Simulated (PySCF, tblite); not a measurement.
# C3H10BClO: geometry, infrared bands and NMR shifts

Wanted: the infrared bands and NMR shifts of C3H10BClO (`C[O+](C)[BH2-]CCl`), by calculation.

Computed with tblite 0.8.0 and PySCF 2.14.0, with density-fitted response routines of our own, on a single molecule in the gas phase. Atoms count from 0, in the outputs and in this text.

**1. The starting structure**

16 atoms, charge 0, multiplicity 1; geometry from: force field or distance geometry start.

Bonds of the start (Å): C0–O1 1.37, O1–C2 1.37, O1–B3 1.45, B3–C4 1.61, C4–Cl5 1.76, C0–H6 1.14, C0–H7 1.12, C0–H8 1.12, C2–H9 1.14, C2–H10 1.10, C2–H11 1.14, B3–H12 1.17, B3–H13 1.21, C4–H14 1.10, C4–H15 1.10.

**2. Relaxing the molecule with GFN2-xTB**

Job settings and geometry (Å):

```
{"job": {"kind": "relax", "xc": "GFN2-xTB", "basis": "xTB"}, "charge": 0, "multiplicity": 1}
C     -0.706600     1.410300     0.067100
O     -0.398000     0.093800     0.268000
C     -1.459500    -0.764700     0.427100
B      0.559000    -0.436200    -0.684400
C      1.969600    -0.478600     0.083500
Cl     2.354600     1.049400     0.861600
H     -1.330500     1.579000    -0.867600
H      0.185300     2.065200    -0.082900
H     -1.275300     1.760300     0.966500
H     -2.051600    -0.394000     1.321800
H     -1.199700    -1.830400     0.497400
H     -2.113900    -0.655900    -0.494000
H      0.598200     0.182200    -1.679700
H      0.258400    -1.594800    -0.890500
H      1.871400    -1.243800     0.865800
H      2.731100    -0.732900    -0.671000
```

Run with:

```sh
> OMP_NUM_THREADS=1 python probes_run.py task.json out
```

This one command runs all jobs of the session in turn.

What it wrote:

```text
step      E/eV     max force
  0    -580.43810    3.030
  1    -580.76167    1.452
  2    -580.88371    0.686
  3    -580.96181    0.683
  4    -581.05720    0.512
  5    -581.09716    0.502
  6    -581.11913    0.361
  7    -581.13799    0.296
  8    -581.14817    0.219
  9    -581.15429    0.200
 10    -581.15913    0.167
 11    -581.16293    0.147
 12    -581.16636    0.162
 13    -581.16947    0.194
 14    -581.17237    0.191
 15    -581.17512    0.135
 16    -581.17731    0.124
 17    -581.17870    0.090
 18    -581.17960    0.069
 19    -581.18031    0.069
 20    -581.18090    0.074
 21    -581.18136    0.066
 22    -581.18167    0.041
 23    -581.18191    0.050
 24    -581.18214    0.048
 25    -581.18238    0.049
 26    -581.18261    0.038
 27    -581.18285    0.055
 28    -581.18323    0.078
 29    -581.18385    0.094
 30    -581.18480    0.100
 31    -581.18596    0.097
 32    -581.18713    0.073
 33    -581.18822    0.077
 34    -581.18938    0.088
 35    -581.19055    0.078
 36    -581.19141    0.071
 37    -581.19201    0.066
 38    -581.19254    0.050
 39    -581.19315    0.071
 40    -581.19382    0.072
 41    -581.19440    0.055
 42    -581.19491    0.056
 43    -581.19544    0.060
 44    -581.19606    0.079
 45    -581.19661    0.086
 46    -581.19709    0.065
 47    -581.19749    0.049
 48    -581.19799    0.042
 49    -581.19822    0.038
 50    -581.19857    0.043
 51    -581.19884    0.048
 52    -581.19929    0.051
 53    -581.19991    0.061
 54    -581.20076    0.073
 55    -581.20173    0.089
 56    -581.20291    0.107
 57    -581.20454    0.128
 58    -581.20696    0.158
 59    -581.21028    0.156
 60    -581.21333    0.135
 61    -581.21444    0.151
 62    -581.20732    0.362
 63    -581.21658    0.105
 64    -581.21752    0.099
 65    -581.22038    0.139
 66    -581.22189    0.091
 67    -581.22317    0.070
 68    -581.22424    0.071
 69    -581.22552    0.079
 70    -581.22661    0.076
 71    -581.22765    0.068
 72    -581.22850    0.062
 73    -581.22926    0.056
 74    -581.22988    0.044
 75    -581.23042    0.038
 76    -581.23082    0.040
 77    -581.23106    0.026
 78    -581.23120    0.024
 79    -581.23130    0.021
 80    -581.23142    0.023
 81    -581.23158    0.029
 82    -581.23180    0.034
 83    -581.23207    0.040
 84    -581.23236    0.041
 85    -581.23262    0.040
 86    -581.23281    0.033
 87    -581.23294    0.024
 88    -581.23303    0.020
 89    -581.23309    0.021
 90    -581.23313    0.017
 91    -581.23317    0.014
 92    -581.23320    0.011
 93    -581.23322    0.009
```

Relaxation path: (not every step is listed)

```csv
step,energy from step 0 (eV),largest force (eV/Å)
0,0.0000,3.0296
1,-0.3236,1.4519
2,-0.4456,0.6859
3,-0.5237,0.6827
4,-0.6191,0.5124
5,-0.6591,0.5024
6,-0.6810,0.3611
7,-0.6999,0.2962
8,-0.7101,0.2188
16,-0.7392,0.1236
24,-0.7440,0.0484
32,-0.7490,0.0732
40,-0.7557,0.0717
48,-0.7599,0.0422
56,-0.7648,0.1070
64,-0.7794,0.0993
72,-0.7904,0.0616
80,-0.7933,0.0233
88,-0.7949,0.0203
89,-0.7950,0.0212
90,-0.7950,0.0168
91,-0.7951,0.0139
92,-0.7951,0.0106
93,-0.7951,0.0091
```

Distances of close pairs at the start and the end, largest changes first:

| bond | before (Å) | after (Å) | change (Å) |
| --- | --- | --- | --- |
| O1–B3 | 1.450 | 1.653 | +0.203 |
| C0–O1 | 1.367 | 1.420 | +0.053 |
| C0–H6 | 1.136 | 1.094 | -0.042 |
| C2–H9 | 1.135 | 1.093 | -0.042 |
| C4–Cl5 | 1.757 | 1.799 | +0.042 |
| O1–C2 | 1.374 | 1.416 | +0.042 |
| C2–H11 | 1.135 | 1.094 | -0.041 |
| C0–H7 | 1.117 | 1.088 | -0.029 |

The next job starts from the end point, and lists it.

**3. Harmonic vibrations with GFN2-xTB**

Job settings and geometry (Å):

```
{"job": {"kind": "ir", "xc": "GFN2-xTB", "basis": "xTB"}, "charge": 0, "multiplicity": 1}
C     -0.633475     1.315652     0.402688
O     -0.517682    -0.099955     0.394972
C     -1.774998    -0.717730     0.188180
B      0.628936    -0.648511    -0.662421
C      2.067927    -0.294254    -0.005968
Cl     2.638167     1.397414    -0.230112
H     -1.076656     1.680329    -0.528730
H      0.367086     1.730962     0.504455
H     -1.253142     1.622222     1.249656
H     -2.483017    -0.365815     0.942837
H     -1.634559    -1.791363     0.289012
H     -2.163928    -0.498747    -0.810806
H      0.407682    -0.129254    -1.706543
H      0.479483    -1.825901    -0.655578
H      2.091240    -0.459280     1.071612
H      2.849337    -0.906826    -0.454664
```

What it wrote:

```text
mode    cm-1     km/mol
  1      46.9      0.74
  2     120.3     11.37
  3     182.8      2.16
  4     205.3      1.69
  5     226.6      2.58
  6     243.1      0.79
  7     330.2      2.36
  8     358.6      4.69
  9     426.6      2.15
 10     502.1     56.45
 11     633.8      2.87
 12     756.8     24.67
 13     846.1     19.96
 14     911.5     12.81
 15     938.8     69.64
 16     972.8      3.28
 17    1053.2     25.86
 18    1085.2    125.11
 19    1100.8     18.32
 20    1141.7     25.89
 21    1145.3     32.70
 22    1162.0     16.97
 23    1207.5     11.55
 24    1217.1     56.10
 25    1235.8      5.48
 26    1398.4      3.89
 27    1410.3     10.83
 28    1446.9      7.16
 29    1450.9      5.13
 30    1459.0     21.54
 31    1464.5      8.15
 32    1471.5     13.80
 33    2494.1    133.39
 34    2498.1    186.88
 35    2957.0     23.92
 36    2960.7     17.77
 37    2972.8     17.88
 38    2975.6     47.77
 39    2976.9     20.66
 40    2992.9     12.63
 41    3032.4     44.26
 42    3047.6      5.17
```

The strongest bands and the atoms that carry them (share of the mass-weighted mode):

```
cm⁻¹  km/mol                                atoms
 502    56.5            O1 30 %, B3 25 %, C0 10 %
 939    69.6  C0 28 %, O1 24 %, C2 24 %, H10 11 %
1085   125.1          H13 35 %, H12 25 %, B3 12 %
1217    56.1          H12 41 %, H13 40 %, B3 10 %
2494   133.4                             H12 93 %
2498   186.9                             H13 93 %
2976    47.8                              H9 81 %
3032    44.3                              H7 92 %
```

**4. Shielding tensors: PBE0/pcSseg-1**

The job, as its differences from that of step 3:

```diff
@@ -1,2 +1,2 @@
-{"job": {"kind": "ir", "xc": "GFN2-xTB", "basis": "xTB"}, "charge": 0, "multiplicity": 1}
+{"job": {"kind": "nmr", "xc": "PBE0", "basis": "pcSseg-1"}, "charge": 0, "multiplicity": 1}
 C     -0.633475     1.315652     0.402688
```

With the program's defaults for keys left out, this is: GIAO PBE0/pcSseg-1 NMR shielding, non-relativistic, gas phase.

What it wrote:

```text
coarse grid: 13256 points
cycle   1  E = -680.0390607384  dE =  4.270e-01  |g| = 3.594e-01  |ddm| = 3.223e+00
cycle   2  E = -680.0488519363  dE = -9.791e-03  |g| = 3.375e-01  |ddm| = 7.169e-01
cycle   3  E = -680.0714036912  dE = -2.255e-02  |g| = 9.664e-02  |ddm| = 3.333e-01
cycle   4  E = -680.0729896768  dE = -1.586e-03  |g| = 2.220e-02  |ddm| = 7.309e-02
cycle   5  E = -680.0730818154  dE = -9.214e-05  |g| = 3.730e-03  |ddm| = 1.928e-02
cycle   6  E = -680.0730846030  dE = -2.788e-06  |g| = 1.337e-03  |ddm| = 4.680e-03
final grid: 121512 points
cycle   7  E = -680.1181790912  dE = -3.952e-05  |g| = 1.385e-02  |ddm| = 2.611e-02
cycle   8  E = -680.1181483601  dE =  3.073e-05  |g| = 1.918e-02  |ddm| = 1.867e-02
cycle   9  E = -680.1182159171  dE = -6.756e-05  |g| = 1.761e-03  |ddm| = 1.085e-02
cycle  10  E = -680.1182165754  dE = -6.584e-07  |g| = 2.810e-04  |ddm| = 1.702e-03
cycle  11  E = -680.1182165910  dE = -1.556e-08  |g| = 9.542e-05  |ddm| = 3.313e-04
cycle  12  E = -680.1182165930  dE = -1.955e-09  |g| = 2.864e-05  |ddm| = 1.034e-04
cycle  13  E = -680.1182165932  dE = -2.019e-10  |g| = 4.432e-06  |ddm| = 2.596e-05
converged SCF energy = -680.1182165932

GIAO shielding tensors (ppm)
atom      isotropic    diamagn.    paramagn.     s11        s22        s33       span
  0 C      118.377     247.397    -129.019     85.695     89.559    179.877     94.182
  1 O      318.922     397.322     -78.400    286.505    325.861    344.400     57.896
  2 C      118.000     245.294    -127.295     78.679     90.896    184.424    105.745
  3 B       94.336     187.669     -93.333     73.588     80.909    128.512     54.923
  4 C      141.858     249.734    -107.875    112.901    137.925    174.749     61.847
  5 Cl     895.362    1147.014    -251.652    758.632    852.092   1075.362    316.730
  6 H       28.527      29.925      -1.398     25.295     26.772     33.513      8.217
  7 H       25.990      28.901      -2.910     19.082     26.813     32.077     12.995
  8 H       28.364      29.532      -1.168     24.852     25.875     34.365      9.513
  9 H       28.411      28.638      -0.226     24.717     25.576     34.941     10.225
 10 H       27.731      29.174      -1.443     23.768     25.490     33.936     10.167
 11 H       28.222      29.080      -0.858     24.846     25.918     33.903      9.057
 12 H       28.694      30.877      -2.184     24.387     29.478     32.217      7.830
 13 H       28.701      32.042      -3.341     24.805     29.209     32.090      7.285
 14 H       28.536      31.017      -2.481     23.689     27.427     34.492     10.802
 15 H       28.464      29.711      -1.247     21.953     27.958     35.481     13.528
```

Run time: 25 s. Hardware: 1 thread of Intel Xeon Platinum 8559C, shared host; peak memory 0.74 GiB.

The references, computed at this level on geometries of the same kind, shield at (ppm): ¹H TMS 31.72, ¹³C TMS 186.9, ¹⁷O H2O 336.1, ¹¹B BF3·OEt2 100.1, ³⁵Cl HCl 950. Their shielding less the atom's gives the shift. The references are single molecules in the gas phase, so shifts against H2O, NH3, PH3, H3PO4 or CFCl3 are not on the usual liquid scales and can be off by tens of ppm. Atoms listed in one row are averaged.

| atoms | environment | σ (ppm) | δ (ppm) | δ scaled to CDCl3 |
| --- | --- | --- | --- | --- |
| C0, C2 | methyl carbon bonded to O | 118.2 | 68.7 | 65.2 |
| C4 | sp3 CH2 bonded to B and Cl | 141.9 | 45.1 | 42.1 |
| H6, H7, H8, H9, H10, H11 | hydrogen on a methyl carbon bonded to O | 27.87 | 3.84 | 3.73 |
| H14, H15 | hydrogen on an sp3 CH2 bonded to B and Cl | 28.50 | 3.22 | 3.14 |
| H12, H13 | hydrogen on a boron bonded to C, O | 28.70 | 3.02 | – |
| O1 | donor oxygen of a Lewis adduct | 318.9 | 17.2 | – |
| B3 | boron bonded to C, O, 2 H | 94.3 | 5.7 | – |
| Cl5 | chlorine bonded to C | 895 | 54 | – |

The scaled column applies a straight-line fit of computed shieldings to shifts measured in CDCl3, with any fitted terms for Cl, Br or S neighbours (root-mean-square error 0.16 ppm for H, 1.9 ppm for C).

The run also stored atomic charges by several schemes (e):

```csv
atoms,Mulliken,IAO,Hirshfeld,ESP fit
"C0, C2",-0.04,-0.21,-0.01,-0.32
O1,-0.52,-0.17,0.02,0.01
B3,0.20,-0.13,-0.01,0.26
C4,-0.41,-0.36,-0.11,-0.36
Cl5,-0.22,-0.15,-0.10,-0.21
```

Mayer bond orders: C0–O1 0.83, O1–C2 0.85, O1–B3 0.45, B3–C4 0.90, C4–Cl5 0.93.

The fields below are evaluated on a grid from the run's orbitals.

Frontier orbitals at PBE0/pcSseg-1, with the share of their density that lies nearest to each atom:

```
orbital  energy (eV)                                                   lies on
   HOMO        -7.32                                Cl5 60 %; C4 14 %; B3 10 %
   LUMO         0.94  H8, H9 about 18 % each; H6, H11 about 12 % each; H10 8 %
```

ELF in a plane through or near 7 of the atoms.

Ten even steps from '0' (0.00) to '9' (1.00):
```
0000000000000000000000000000
0000000000000000000000000000
0000000000000000000000000000
0000012232000200000000000000
0000245675115941144100000000
0013578888139984576300000000
0035893148339971176200000000
0035883327204845153000000000
0013677685100157620011000000
0000124675631377722465300000
0000047814962687753765200000
0000599977920255525442100000
0001899984555620265420000000
0000699941599960388610000000
0000023100899990189710000000
0000000000899980036400000000
0000000000599940000000000000
0000000000022200000000000000
0000000000000000000000000000
0000000000000000000000000000
```
The map spans 11.0 Å across and 9.0 Å up, centred on the molecule. Atoms in the plane (x, y in Å): C0 (0.7, 1.4), C2 (1.8, -0.7), C4 (-2.1, -0.2), Cl5 (-2.7, 1.4), H7 (-0.3, 1.8), H13 (-0.5, -1.9), H15 (-2.9, -0.9).

log10 of the density (e/Å³) in the same plane.

Ten even steps from '0' (-4.0) to '9' (1.1):
```
0000000000000000000000000000
0000000000000000000000000000
0001223333222222222100000000
0012344444333443333210000000
0123456665445555554321000000
0234567776556777765432100000
0245678987667889876532100000
0245678987656789876443210000
0234577887655678765544320000
0134567777766788876665421000
0023467788877788888776431000
0023568888777777789866431000
0023467776777766678765321000
0012456655678765677654310000
0001234444577765566543200000
0000112233456554444432100000
0000001123344443333211000000
0000000012233322111100000000
0000000000111110000000000000
0000000000000000000000000000
```
The map spans 11.0 Å across and 9.0 Å up, centred on the molecule. Atoms in the plane (x, y in Å): C0 (0.7, 1.4), C2 (1.8, -0.7), C4 (-2.1, -0.2), Cl5 (-2.7, 1.4), H7 (-0.3, 1.8), H13 (-0.5, -1.9), H15 (-2.9, -0.9).

On the surface of density 0.002 e/bohr³ the electrostatic potential runs from -1.26 V near Cl5 to 1.51 V near H9.

**5. Results**

```
                                                               quantity                  value
                              strongest single infrared mode (GFN2-xTB)  2498 cm⁻¹, 187 km/mol
                                           zero-point energy (GFN2-xTB)          81.6 kcal/mol
¹³C shifts against TMS (PBE0/pcSseg-1, means over atoms taken as alike)         68.7, 45.1 ppm
 ¹H shifts against TMS (PBE0/pcSseg-1, means over atoms taken as alike)   3.84, 3.22, 3.02 ppm
                                 ¹⁷O shifts against H2O (PBE0/pcSseg-1)               17.2 ppm
                            ¹¹B shifts against BF3·OEt2 (PBE0/pcSseg-1)                5.7 ppm
                                ³⁵Cl shifts against HCl (PBE0/pcSseg-1)                 54 ppm
                                  surface potential, least and greatest     -1.26 V and 1.51 V
```

What this shows: The optimisation took 93 steps and gained 0.795 eV; among the close pairs (by a distance rule), O1–B3 changed most, from 1.450 to 1.653 Å. No mode is imaginary among the 42: a minimum at this level. The strongest single mode, at 2498 cm⁻¹, moves mainly H13. Unscaled tight-binding wavenumbers are off by several per cent, some by more. Its intensities can rank the bands wrongly. The most deshielded carbon is C0, C2 (mean) (methyl carbon bonded to O), at 68.7 ppm: pulled downfield by the heteroatom. H6, H7, H8, H9, H10, H11 (mean) (hydrogen on a methyl carbon bonded to O) lies farthest downfield among hydrogen, at 3.84 ppm; its carbon carries O, an electronegative neighbour. At PBE0/pcSseg-1: The largest span, 317 ppm, is at Cl5, where the paramagnetic term is -252 ppm.
